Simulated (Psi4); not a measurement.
# GeSiH3ClO (SMILES Cl[SiH]1[O][GeH2]1) at CAM-B3LYP/def2-SVP (ints tolerance 1e-06, sweep point 3)

Aim: the vertical singlet–triplet gap of GeSiH3ClO at CAM-B3LYP/def2-SVP (ints tolerance 1e-06, sweep point 3), from 2 runs. Input form: a Python script.

Program for the calculation: Psi4 1.11.

4 further runs of the same task are left out: 4 set aside as unsound or not needed. Runs told in other sessions of the task aren't counted.

## Step 1: Starting point

The species is GeSiH3ClO (7 atoms), meant as a singlet with charge 0. SMILES: `Cl[SiH]1[O][GeH2]1`. The shape is that of a PBE0-D4/def2-TZVP optimisation.

Bond lengths: Cl1–Si2 2.039 Å, Si2–O3 1.633 Å, Si2–Ge4 2.255 Å, O3–Ge4 1.905 Å, Si2–H5 1.478 Å, Ge4–H6 1.535 Å, Ge4–H7 1.534 Å. Some angles: Cl1–Si2–O3 117.0°, Cl1–Si2–Ge4 122.5°, O3–Si2–Ge4 56.0°, Si2–O3–Ge4 78.8°, Si2–Ge4–O3 45.3°, Cl1–Si2–H5 107.1°, O3–Si2–H5 118.0°, Ge4–Si2–H5 126.8°, Si2–Ge4–H6 124.6°, Si2–Ge4–H7 122.6°.

## Step 2: A single-point energy at CAM-B3LYP/def2-SVP (ints tolerance 1e-06, sweep point 3)

Input file clgeh3osi.py:

```python
import psi4

psi4.set_memory(1600000000)
psi4.set_num_threads(1)
psi4.set_output_file('clgeh3osi.out', False)

molecule = psi4.geometry("""
0 1
Cl     1.78900372    -4.70315038     1.23909342
Si    -0.50890325    -1.96191366    -0.19237412
O      0.75551250     0.02494438    -2.18716902
Ge     0.08465973     2.17866525     0.61775147
H     -2.90639878    -3.19722763    -0.91538333
H     -1.70113146     4.29742618    -0.24226289
H      2.60309774     3.23256551     1.59398399
units au
symmetry c1
""")

psi4.set_options({
    'basis': 'def2-SVP',
    'reference': 'rks',
    'puream': True,
    'scf_type': 'direct',
    'dft_radial_points': 99,
    'dft_spherical_points': 590,
    'ints_tolerance': 1e-06,
    'maxiter': 60,
})

E, wfn = psi4.energy('cam-b3lyp', molecule=molecule, return_wfn=True)
print(f'total energy {E:.8f} hartree = {E * 27.211386:.5f} eV')
for k, v in sorted(psi4.core.scalar_variables().items()):
    print(f'{k:45s} {v:18.10f}')
```

Started as:

```sh
$ python clgeh3osi.py
```

clgeh3osi.out:

```text
[...]
  Running in c1 symmetry.
[...]
  Nuclear repulsion =  422.338159477213594
[...]
  Multiplicity = 1
[...]
  Nalpha       = 37
  Nbeta        = 37
[...]
    Number of basis functions: 97
[...]
   @DF-RKS iter   1: -2901.93082818059156   -2.05025e+00   2.45824e-02 ADIIS/DIIS
[...]
   @RKS iter  11: -2903.32531092206500   -7.03717e-08   3.36485e-07 DIIS
[...]
    Orbital Energies [Eh]
    ---------------------
    Doubly Occupied:
       1A   -398.795256     2A   -101.577349     3A    -66.255974
       4A    -49.856574     5A    -44.393616     6A    -44.391714
       7A    -44.391712     8A    -19.198016     9A     -9.534060
      10A     -7.301339    11A     -7.295463    12A     -7.295004
      13A     -6.316280    14A     -5.421208    15A     -4.495150
      16A     -4.489356    17A     -4.489284    18A     -3.784913
      19A     -3.783712    20A     -3.781731    21A     -1.319595
      22A     -1.315437    23A     -1.314905    24A     -1.310925
      25A     -1.309986    26A     -1.038536    27A     -0.915337
      28A     -0.631687    29A     -0.591694    30A     -0.484599
      31A     -0.474459    32A     -0.450586    33A     -0.430712
      34A     -0.408078    35A     -0.392960    36A     -0.369753
[...]
  @RKS Final Energy: -2903.32531092206500
   => Energetics <=
    Nuclear Repulsion Energy =            422.3381594772135941
    One-Electron Energy =               -4877.9507446887046171
    Two-Electron Energy =                1658.8110115454207971
    DFT Exchange-Correlation Energy =    -106.5237372559952149
    Empirical Dispersion Energy =           0.0000000000000000
    VV10 Nonlocal Energy =                  0.0000000000000000
    Total Energy =                      -2903.3253109220650003
[...]
 Multipole Moments:
 ------------------------------------------------------------------------------------
     Multipole            Electronic (a.u.)      Nuclear  (a.u.)        Total (a.u.)
 ------------------------------------------------------------------------------------
 L = 1.  Multiply by 2.5417464519 to convert [e a0] to [Debye]
 Dipole X            :          0.1390478           -0.6499355           -0.5108877
 Dipole Y            :          8.1115524           -7.7563367            0.3552157
 Dipole Z            :          2.7736776           -2.2149267            0.5587510
 Magnitude           :                                                    0.8362936
[...]
```

The script printed:

```text
total energy -2903.32531092 hartree = -79003.50572 eV
CURRENT ENERGY                                  -2903.3253109221
CURRENT REFERENCE ENERGY                        -2903.3253109221
DD SOLVATION ENERGY                                 0.0000000000
DFT FUNCTIONAL TOTAL ENERGY                     -2903.3253109221
DFT TOTAL ENERGY                                -2903.3253109221
DFT VV10 ENERGY                                     0.0000000000
DFT XC ENERGY                                    -106.5237372560
GRID ELECTRONS ALPHA                               36.9999999306
GRID ELECTRONS BETA                                36.9999999306
GRID ELECTRONS TOTAL                               73.9999998613
NUCLEAR REPULSION ENERGY                          422.3381594772
ONE-ELECTRON ENERGY                             -4877.9507446887
PCM POLARIZATION ENERGY                             0.0000000000
PE ENERGY                                           0.0000000000
SCF ITERATION ENERGY                            -2903.3253109221
SCF ITERATIONS                                     11.0000000000
SCF TOTAL ENERGY                                -2903.3253109221
TWO-ELECTRON ENERGY                              1658.8110115454
XC GRID RADIAL POINTS                              99.0000000000
XC GRID SPHERICAL POINTS                          590.0000000000
XC GRID TOTAL POINTS                           385103.0000000000
```

Run time: 14 s. Hardware: 1 thread of INTEL XEON PLATINUM 8581C at 2.10GHz (Emerald Rapids), shared host; peak memory 1.1 GiB.

## Step 3: The triplet

Input file clgeh3osi.py:

```python
import psi4

psi4.set_memory('1600 MB')
psi4.set_num_threads(1)
psi4.core.set_output_file('clgeh3osi.out', False)

molecule = psi4.geometry("""
0 3
Cl     1.78900372    -4.70315038     1.23909342
Si    -0.50890325    -1.96191366    -0.19237412
O      0.75551250     0.02494438    -2.18716902
Ge     0.08465973     2.17866525     0.61775147
H     -2.90639878    -3.19722763    -0.91538333
H     -1.70113146     4.29742618    -0.24226289
H      2.60309774     3.23256551     1.59398399
units bohr
symmetry c1
""")

psi4.set_options({
    'reference': 'uks',
    'puream': True,
    'scf_type': 'direct',
    'dft_radial_points': 99,
    'dft_spherical_points': 590,
    'ints_tolerance': 1e-06,
    'maxiter': 100,
})

e_tot, wfn = psi4.energy('cam-b3lyp/def2-SVP', return_wfn=True)
print(f'cam-b3lyp/def2-SVP energy: {e_tot:.10f} Eh')
```

Started as:

```sh
$ python clgeh3osi.py
```

clgeh3osi.out:

```text
[...]
  Running in c1 symmetry.
[...]
  Nuclear repulsion =  422.338159477213594
[...]
  Multiplicity = 3
[...]
  Nalpha       = 38
  Nbeta        = 36
[...]
    Number of basis functions: 97
[...]
   @DF-UKS iter   1: -2901.30084616431623   -1.42027e+00   2.58330e-02 DIIS/ADIIS
[...]
   @UKS iter  16: -2903.18734366628905   -7.24053e-08   3.67541e-07 DIIS
[...]
   @S^2 Observed:                2.006237304E+00
[...]
    Orbital Energies [Eh]
    ---------------------
    Alpha Occupied:
       1A   -398.802787     2A   -101.581561     3A    -66.249044
       4A    -49.864118     5A    -44.401172     6A    -44.399799
       7A    -44.398946     8A    -19.255138     9A     -9.538204
      10A     -7.305427    11A     -7.300171    12A     -7.299130
      13A     -6.325748    14A     -5.421386    15A     -4.503513
      16A     -4.501057    17A     -4.497209    18A     -3.785601
      19A     -3.783238    20A     -3.780611    21A     -1.328674
      22A     -1.326693    23A     -1.324315    24A     -1.321247
      25A     -1.319470    26A     -1.091887    27A     -0.921560
      28A     -0.663780    29A     -0.614060    30A     -0.515950
      31A     -0.503896    32A     -0.482746    33A     -0.441542
      34A     -0.424744    35A     -0.402369    36A     -0.397105
[...]
  @UKS Final Energy: -2903.18734366628905
   => Energetics <=
    Nuclear Repulsion Energy =            422.3381594772135941
    One-Electron Energy =               -4877.0813984182468630
    Two-Electron Energy =                1658.0826464995382139
    DFT Exchange-Correlation Energy =    -106.5267512247940260
    Empirical Dispersion Energy =           0.0000000000000000
    VV10 Nonlocal Energy =                  0.0000000000000000
    Total Energy =                      -2903.1873436662895074
  UHF NO Occupations:
  HONO-2 :   36  A 1.9979173
  HONO-1 :   37  A 1.0000000
[...]
 Multipole Moments:
 ------------------------------------------------------------------------------------
     Multipole            Electronic (a.u.)      Nuclear  (a.u.)        Total (a.u.)
 ------------------------------------------------------------------------------------
 L = 1.  Multiply by 2.5417464519 to convert [e a0] to [Debye]
 Dipole X            :          0.2568153           -0.6499355           -0.3931202
 Dipole Y            :          7.8119880           -7.7563367            0.0556513
 Dipole Z            :          2.3820484           -2.2149267            0.1671217
 Magnitude           :                                                    0.4307786
[...]
```

The script printed:

```text
cam-b3lyp/def2-SVP energy: -2903.1873436663 Eh
```

Wall time 26 s (1 thread of INTEL XEON PLATINUM 8581C at 2.10GHz (Emerald Rapids), shared host); peak memory 1.1 GiB.

## Step 4: Outcome

At CAM-B3LYP/def2-SVP (ints tolerance 1e-06, sweep point 3):

| quantity | value |
| --- | --- |
| singlet: total energy | -2903.32531 Eh |
| singlet: dipole moment | 2.13 D |
| singlet: HOMO energy | -8.34 eV |
| singlet: LUMO energy | -0.17 eV |
| singlet: HOMO–LUMO gap | 8.17 eV |
| triplet: total energy | -2903.18734 Eh |
| triplet: dipole moment | 1.09 D |
| triplet: HOMO energy (highest over α and β) | -4.64 eV |
| triplet: LUMO energy (lowest over α and β) | -3.93 eV |
| triplet: ⟨S²⟩ | 2.006 |
| vertical energy of the triplet above the singlet | 3.754 eV |

At this shape the triplet lies 3.75 eV (362 kJ/mol) above the singlet.
